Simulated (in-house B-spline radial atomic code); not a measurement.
**Cm³⁺: ionisation energy by several methods**

The task here is to estimate one member of a computed series from the others.

Program: in-house B-spline radial atomic code version 1. Level of theory: non-relativistic, several functionals, spin-polarised; spherical all-electron atom at the radial basis limit. These are calculated values, not measurements, unless marked.

**The atom as given**

```
element       : curium (Z = 96)
charge        : +3
electrons     : 93
configuration : [Rn] 5f7
nucleus       : point
```

The outer shells:

[Rn] 5f7
```
[Rn] core
5f [↑ ][↑ ][↑ ][↑ ][↑ ][↑ ][↑ ]
```

Where spins are not typed, each open shell is filled with up spins first.

The first run:

Settings, as recorded:

```ini
Z = 96
electrons = 93.0
configuration = [Rn] 5f7
hamiltonian = nr
method = tpss,tpss
spin_polarised = True
```

Steps of the session up to this table: TPSS, a meta-GGA; SCAN, a meta-GGA; r2SCAN, a meta-GGA; AM05, a GGA; exchange-only LDA; PBEsol, a GGA.

One of the session's tables, all rows but one given; the rest of the session is left out.

| method | ΔSCF (eV) |
| --- | --- |
| exchange-only LDA | ? |
| AM05 | 47.654 |
| PBEsol | 47.656 |
| TPSS | 47.640 |
| SCAN | 48.017 |
| r2SCAN | 48.241 |

**Question.** Estimate the row for exchange-only LDA.

The run gave: ΔSCF (eV): 46.235. In the column «ΔSCF (eV)» it is the lowest.

Members of this set that are not shown: 12 used exact exchange with fractional occupations of an open shell, which is unsound here.

To keep in mind: These runs leave out relativity, which matters at this nuclear charge.

Run times: 6 timed runs behind this took 0.31 to 0.59 s of wall time each (median 0.45 s), on one thread (processor not recorded).
